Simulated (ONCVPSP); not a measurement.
# Ni: generating and testing an ONCV potential

Do these settings give a usable potential? It is generated, then checked for transferability, scattering, ghosts and hardness.

Program: ONCVPSP 4.0.1.1 (patched build). Reference atom: LDA (Perdew-Wang 92), scalar-relativistic, spherical and spin-unpolarised. All values are calculated.

## (1) Settings

The settings as typed:

- element: nickel (Ni, Z = 28)
- type: optimised norm-conserving Vanderbilt (ONCV)
- frozen core: [Ar]
- valence charge: 10
- reference configuration: 3d8 4s2
- partial waves: 4s: rc 1.70 bohr, ncon 4, nbas 7, qcut 3.6 1/bohr, 3 projectors, debl 3.9 Ha; p scattering state at 0.14 Ha: rc 1.65 bohr, ncon 4, nbas 7, qcut 4.3 1/bohr, 1 projector; 3d: rc 1.00 bohr, ncon 4, nbas 9, qcut 16.7 1/bohr, local
- local potential: the d channel
- core correction: not asked for

The outer shells as boxes (Hund's rule for the drawing; the calculation is spin-unpolarised):

```
[Ar] core
3d [↑↓][↑↓][↑↓][↑ ][↑ ]
4s [↑↓]
```

## (2) Generating the potential

Ni.dat reads:

```
# ATOM AND REFERENCE CONFIGURATION
# atsym  z   nc   nv     iexc    psfile
  Ni 28.00    5    2  -001012      upf
#
#   n    l    f
    1    0    2.00
    2    0    2.00
    2    1    6.00
    3    0    2.00
    3    1    6.00
    3    2    8.00
    4    0    2.00
#
# PSEUDOPOTENTIAL AND OPTIMIZATION
# lmax
    2
#
#   l,   rc,      ep,       ncon, nbas, qcut
    0    1.70    0.00    4    7    3.60
    1    1.65    0.14    4    7    4.30
    2    1.00    0.00    4    9   16.70
#
# LOCAL POTENTIAL
# lloc, lpopt,  rc(5),   dvloc0
    2    5    1.00    0.00
#
# VANDERBILT-KLEINMAN-BYLANDER PROJECTORs
# l, nproj, debl
    0    3    3.90
    1    1    3.90
    2    0    0.50
#
# MODEL CORE CHARGE
# icmod, fcfact, rcfact
    0    0.00    0.00
#
# LOG DERIVATIVE ANALYSIS
# epsh1, epsh2, depsh
   -2.00    5.00    0.02
#
# OUTPUT GRID
# rlmax, drl
    6.00    0.01
#
# TEST CONFIGURATIONS
# ncnf
    4
# nvcnf
#   n    l    f
    2
    3    2    8.00
    4    0    1.00
#
    2
    3    2    8.00
    4    0    0.00
#
    2
    3    2    7.00
    4    0    0.00
#
    2
    3    2    8.00
    4    0    1.50
#
```

Started as:

```console
$ oncvpsp.x < Ni.dat > Ni.out
```

What the program wrote to Ni.out (without the consistency checks and plot data):

```text
ONCVPSP  (Optimized Norm-Conservinng Vanderbilt PSeudopotential)
scalar-relativistic version 4.0.1.1, modified

#   n    l    f        energy (Ha)
    1    0    2.00    -3.0116500E+02
    2    0    2.00    -3.6008068E+01
    2    1    6.00    -3.1022103E+01
    3    0    2.00    -4.0608346E+00
    3    1    6.00    -2.6187495E+00
    3    2    8.00    -3.3590010E-01
    4    0    2.00    -2.1533508E-01

Reference configufation results
  iterations    33
  all-electron total energy (Ha)   -1.51806003D+03

Begin loop to  construct optimized pseudo wave functions
and semi-local pseudopoentials for all angular momenta

   Wellstate for l =  0  n =  6
     eigenvalue =   3.6847
     asymptotic potential =   4.1847
     half-point radius =  3.1144

   Wellstate for l =  0  n =  7
     eigenvalue =   7.5847
     asymptotic potential =   8.0847
     half-point radius =  2.9206

Calculating optimized projector #   1

 for l=   0

    Fraction of norm inside rc  0.142069
    Optimizing pswf for qcut=   3.61 a_B^-1,  ecut=   6.51 Ha
    Residual kinetic energy error=  6.95D-04 Ha

    Energy error per electron        Cutoff
         Ha          eV             Ha
         0.01000     0.27211        3.15
         0.00100     0.02721        5.69
         0.00010     0.00272       37.54
         0.00001     0.00027       47.02

Calculating optimized projector #   2

 for l=   0

    Fraction of norm inside rc  0.113222
    Optimizing pswf for qcut=   3.61 a_B^-1,  ecut=   6.51 Ha
    Residual kinetic energy error=  9.72D-02 Ha

    Energy error per electron        Cutoff
         Ha          eV             Ha
         0.01000     0.27211       41.11
         0.00100     0.02721       58.01
         0.00010     0.00272       69.78
         0.00001     0.00027      106.05

Calculating optimized projector #   3

 for l=   0

    Fraction of norm inside rc  0.089795
    Optimizing pswf for qcut=   3.61 a_B^-1,  ecut=   6.51 Ha
    Residual kinetic energy error=  5.34D-01 Ha

    Energy error per electron        Cutoff
         Ha          eV             Ha
         0.01000     0.27211       23.67
         0.00100     0.02721       78.23
         0.00010     0.00272       90.03
         0.00001     0.00027      136.50

   Wellstate for l =  1  n =  4
     eigenvalue =   0.1400
     asymptotic potential =   0.6400
     half-point radius =  3.5617

Calculating optimized projector #   1

 for l=   1

    Fraction of norm inside rc  0.111943
    Optimizing pswf for qcut=   4.30 a_B^-1,  ecut=   9.24 Ha
    Residual kinetic energy error=  1.01D-02 Ha

    Energy error per electron        Cutoff
         Ha          eV             Ha
         0.01000     0.27211        9.25
         0.00100     0.02721       46.79
         0.00010     0.00272       57.13
         0.00001     0.00027       83.65

Calculating optimized projector #   1

 for l=   2

    Fraction of norm inside rc  0.602636
    Optimizing pswf for qcut=  16.72 a_B^-1,  ecut= 139.77 Ha
    Residual kinetic energy error=  6.93D-07 Ha

    Energy error per electron        Cutoff
         Ha          eV             Ha
         0.01000     0.27211       83.85
         0.00100     0.02721      101.14
         0.00010     0.00272      114.96
         0.00001     0.00027      125.96

Construct Vanderbilt / Kleinmman-Bylander projectors

B matrix Hermiticity error, ll=   0
   1   2   -1.8596E-04
   1   3    2.8088E-04
   2   3    2.4464E-04

  Orthonormal projector coefficients -1.4775E+02  1.8145E+01  1.5935E+00

Pseudoatom total energy  -38.035343

Diagnostic tests using Vanderbilt-Kleinman-Bylander pseudopotentials
  1 or more projectors used as specified by nproj input data

   l    rcore       rmatch      e in        delta e   norm test  slope test

   0   1.7066364   1.7584536  -0.2153351   0.0000004   1.0000296   1.0000242
   0   1.7066364   1.7584536   3.6846649   0.0000009   1.0003023   1.0003023
   0   1.7066364   1.7584536   7.5846649   0.0002723   1.0002954   1.0002954

   1   1.6563462   1.7066364   0.1400000   0.0000088   1.0000018   1.0000018

   2   1.0021223   1.0325489  -0.3359001  -0.0000006   1.0000019   1.0000075

 Testing for bound ghosts
   n   l    E NL Schr. Eq   E Basis Diag.   E Cutoff

       0                     -130.532630     89.07  WARNING - GHOST(-)
       0                       -2.560529     89.07  WARNING - GHOST(-)
   1   0       -0.215335       -0.185645     89.07

       1                       -6.155888     55.01  WARNING - GHOST(-)
   2   1       -0.049324        0.055774     55.01

 Testing for highly-localized positive-energy ghosts
       l    <radius>/rc     E Basis Diag.   E Cutoff

       0        0.223646       18.371578     89.07  WARNING - GHOST(+)

Test configuration 0

   n   l     f        eae           eps        diff
   1   0  2.0000 -301.16499621
   2   0  2.0000  -36.00806778
   2   1  6.0000  -31.02210308
   3   0  2.0000   -4.06083458
   3   1  6.0000   -2.61874951
   3   2  8.0000   -0.33590010   -0.33590068   -5.75D-07
   4   0  2.0000   -0.21533508   -0.21533465    4.34D-07

    Total energies and differences
      AE_ref= -1.51806003D+03  AE_tst= -1.51806003D+03  dif=  0.00D+00
      PS_ref= -3.80353429D+01  PS_tst= -3.80353429D+01  dif= -1.42D-14
      PSP excitation error=  1.42D-14

Test configuration 1

   n   l     f        eae           eps        diff
   1   0  2.0000 -301.50453291
   2   0  2.0000  -36.34041251
   2   1  6.0000  -31.35507187
   3   0  2.0000   -4.39856387
   3   1  6.0000   -2.95686622
   3   2  8.0000   -0.67117590   -0.66888003    2.30D-03
   4   0  1.0000   -0.49632983   -0.49653801   -2.08D-04

    Total energies and differences
      AE_ref= -1.51806003D+03  AE_tst= -1.51770746D+03  dif=  3.53D-01
      PS_ref= -3.80353429D+01  PS_tst= -3.76826236D+01  dif=  3.53D-01
      PSP excitation error= -1.42D-04

Test configuration 2

   n   l     f        eae           eps        diff
   1   0  2.0000 -301.89807023
   2   0  2.0000  -36.72270517
   2   1  6.0000  -31.73833666
   3   0  2.0000   -4.78763583
   3   1  6.0000   -3.34620687
   3   2  8.0000   -1.05508246   -1.04842488    6.66D-03

    Total energies and differences
      AE_ref= -1.51806003D+03  AE_tst= -1.51705871D+03  dif=  1.00D+00
      PS_ref= -3.80353429D+01  PS_tst= -3.70336609D+01  dif=  1.00D+00
      PSP excitation error= -3.63D-04

Test configuration 3

   n   l     f        eae           eps        diff
   1   0  2.0000 -302.64992471
   2   0  2.0000  -37.49529491
   2   1  6.0000  -32.50886414
   3   0  2.0000   -5.51529643
   3   1  6.0000   -4.06588002
   3   2  7.0000   -1.74158158   -1.74475821   -3.18D-03

    Total energies and differences
      AE_ref= -1.51806003D+03  AE_tst= -1.51566947D+03  dif=  2.39D+00
      PS_ref= -3.80353429D+01  PS_tst= -3.56472375D+01  dif=  2.39D+00
      PSP excitation error=  2.46D-03

Test configuration 4

   n   l     f        eae           eps        diff
   1   0  2.0000 -301.32696939
   2   0  2.0000  -36.16692575
   2   1  6.0000  -31.18123149
   3   0  2.0000   -4.22221338
   3   1  6.0000   -2.78033009
   3   2  8.0000   -0.49634949   -0.49538509    9.64D-04
   4   0  1.5000   -0.35100483   -0.35111311   -1.08D-04

    Total energies and differences
      AE_ref= -1.51806003D+03  AE_tst= -1.51791892D+03  dif=  1.41D-01
      PS_ref= -3.80353429D+01  PS_tst= -3.78941941D+01  dif=  1.41D-01
      PSP excitation error= -4.02D-05
```

Wall time 3.5 s (1 thread of Neoverse-N1, shared host).

Partial waves on a coarse radial grid (AE all-electron, PS pseudo):

```tsv
r (bohr)	4s AE	4s PS
0.085	0.0460	0.0076
0.170	0.1690	0.0154
0.255	0.0708	0.0240
0.340	-0.0889	0.0344
0.425	-0.2128	0.0479
0.510	-0.2727	0.0658
0.595	-0.2733	0.0889
0.680	-0.2303	0.1170
0.765	-0.1596	0.1493
0.850	-0.0743	0.1844
0.935	0.0164	0.2211
1.020	0.1065	0.2585
1.105	0.1920	0.2968
1.190	0.2706	0.3363
1.275	0.3412	0.3776
1.360	0.4035	0.4203
1.445	0.4573	0.4633
1.530	0.5031	0.5044
1.615	0.5413	0.5414
1.700	0.5727	0.5726
1.785	0.5976	0.5976
1.870	0.6169	0.6168
1.955	0.6310	0.6309
2.040	0.6405	0.6405
2.125	0.6460	0.6460
2.210	0.6480	0.6480
```

## (3) The configuration tests of the same run

Energies count from the reference configuration 3d8 4s2; the error is all-electron less pseudo.

```csv
valence configuration,charge,ΔE all-electron (eV),error AE − PS (meV)
3d8 4s1,+1,9.594,-3.9
3d8 4s0,+2,27.247,-9.9
3d7 4s0,+3,65.051,+67
3d8 4s1.5,+0.5,3.840,-1.1
```

## (4) Scattering by logarithmic derivatives

Taken from the files of the generation run. The phase is arctan(r·R′/R) of the radial function R, unwrapped, with energies in Ha. A pole is an energy at which the radial function vanishes at the test radius. The pseudo phase is shifted by a multiple of π to meet the all-electron one at the reference energy. Levels narrower than the energy grid can be missing from the poles. The last column is the largest difference on the grid between −0.5 and +0.5 Ha.

| channel | radius (bohr) | reference (Ha) | poles AE | poles PS | window around the reference with phases within 0.05 rad (Ha) | largest difference near zero (rad) |
| --- | --- | --- | --- | --- | --- | --- |
| s | 1.73 | -0.22 | 3.53 | 3.53 | the whole range | 0.001 |
| p | 1.68 | 0.14 | 4.73 | 2.75 | -1.1 to 0.6 | 0.017 |
| d | 1.01 | -0.34 | 1.92 | 2.05 | below 4.0 | 0.002 |

Phases (rad) along the scan:

```tsv
E (Ha)	p AE	p PS	d AE	d PS
-1.98	1.331	1.206	0.194	0.215
-1.62	1.251	1.167	-0.107	-0.090
-1.26	1.175	1.114	-0.432	-0.423
-0.90	1.084	1.042	-0.723	-0.720
-0.54	0.961	0.935	-0.950	-0.950
-0.18	0.773	0.764	-1.119	-1.119
0.18	0.467	0.466	-1.245	-1.244
0.54	0.000	-0.034	-1.341	-1.338
0.90	-0.505	-0.610	-1.417	-1.411
1.26	-0.865	-1.006	-1.479	-1.471
1.62	-1.084	-1.236	-1.532	-1.520
1.98	-1.221	-1.379	-1.579	-1.563
2.34	-1.312	-1.480	-1.621	-1.601
2.70	-1.378	-1.561	-1.660	-1.636
3.06	-1.428	-1.633	-1.698	-1.669
3.42	-1.468	-1.708	-1.736	-1.700
3.78	-1.501	-1.796	-1.774	-1.730
4.14	-1.530	-1.915	-1.815	-1.761
4.50	-1.556	-2.105	-1.859	-1.792
4.86	-1.580	-2.462	-1.909	-1.826
```

## (5) Plane-wave cutoff and ghosts

From the same output: the cutoffs (Ha) at which the residual kinetic energy of the hardest occupied pseudo-wave falls to 1 and 0.1 mHa per electron are 101 Ha and 115 Ha.

The program's own ghost test: GHOST(-) flagged for s at -3552.0 eV, s at -69.7 eV, p at -167.5 eV; GHOST(+) flagged for s at 499.9 eV.

Cutoff (Ha) at which the first wave of each channel reaches a given error (Ha per electron):

```tsv
error	s	p	d
1.0e-02	3.1	9.2	83.9
3.2e-03	4.2	33.1	93.0
1.0e-03	5.7	46.8	101.1
3.2e-04	25.8	52.2	108.4
1.0e-04	37.5	57.1	115.0
3.2e-05	41.9	72.1	120.9
1.0e-05	47.0	83.7	126.0
```

## (6) Summary of results

| quantity | value |
| --- | --- |
| cutoffs for 1 and 0.1 mHa per electron, occupied waves | 101 Ha and 115 Ha |
| bound ghosts | s at -3551.97 eV, s at -69.68 eV, p at -167.51 eV |
| GHOST(+) flags | s at 500 eV |
| largest test error (AE − PS) | +67 meV, for 3d7 4s0 |
| largest phase difference near zero energy, channels read | 0.017 rad |

**Reading.** A bound ghost (s, p) makes it unfit for use: electrons can fall into a state that the atom doesn't have. The worst unpolarised test, 3d7 4s0, is off by 67 meV on 65.1 eV; by total energies transferability rates as fair. That test lies far up in energy; among those under 40 eV, nearer to bonding, the largest error is 9.9 meV. By its cutoff, 101 Ha for the looser tolerance, it is very hard. At the looser tolerance the 3d wave is the slowest; 4s needs 6 Ha. Near zero energy the phases of the channels with partial waves agree within 0.017 rad. The program also flags highly localised states, GHOST(+) (s).
